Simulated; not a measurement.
# MgBr2: the cost of one run

Method: DFT PBE, scalar-relativistic, plane waves, PAW.

The COD entry's cell or inner coordinates are ideal or old and differ from later refinements, so a difference from it is no clean test against experiment.

1 further run of the same task is left out (set aside as unsound or not needed).

## Step 1: The structure to begin with

Symmetry: P-3m1, No. 164, trigonal system. Conventional cell: a = 3.810 Å, b = 3.810 Å, c = 6.260 Å, α = 90.00°, β = 90.00°, γ = 120.00°. Mg (site symmetry -3m) is surrounded by 6 Br at 2.70 Å. Br (site symmetry 3m) has 3 Mg at 2.70 Å as nearest neighbours.

Structure file:

```xyz
3
Lattice="3.8100 0.0000 0.0000 -1.9050 3.2996 0.0000 0.0000 0.0000 6.2600" Properties=species:S:1:pos:R:3 pbc="T T T"
Mg    0.0000    0.0000    6.2600
Br    0.0000    2.1997    1.5650
Br    1.9050    1.0999    4.6950
```

The structure comes from the Crystallography Open Database.

## Step 2: A distortion of lower symmetry

The change: strain xx, yy, zz, yz, xz, xy = +0.3, +0.3, -2.7, +0.0, +0.0, +0.0 %; atoms moved by 0.06 Å root mean square, at most 0.08 Å.

Contents of input.yaml:

```yaml
crystal:
  lattice:
    - [3.8215075949, 0.0, 0.0]
    - [-1.9107537974, 3.3095226579, 0.0]
    - [0.0, 0.0, 6.0911052]
  atoms:
    - { symbol: Mg, position: [0.0, 0.0, 0.0108985886] }
    - { symbol: Br, position: [0.3333333333, 0.6666666667, 0.2515302664] }
    - { symbol: Br, position: [0.6666666667, 0.3333333333, 0.7375711451] }
basis:
  ecutwfc: 420
kpoints:
  mp_grid: { grid: [9, 9, 4] }
hamiltonian:
  xc: pbe
scf:
  occupations: { method: gaussian, width: 0.02 }
output:
  forces: true
  stress: true
  eigenvalues: true
  write_density: true
  write_potential: true
  elf: true
  volumetric_format: npy
```

Run with:

```sh
dft run input.yaml --threads 1 --pin off --max-ram 1331MiB --backend cpu --events-out ev --progress --plain --runs-dir out
```

What time and memory should one allow on 1 thread of an Arm CPU, shared host?

About 12 s, with a peak of 0.38 GiB.
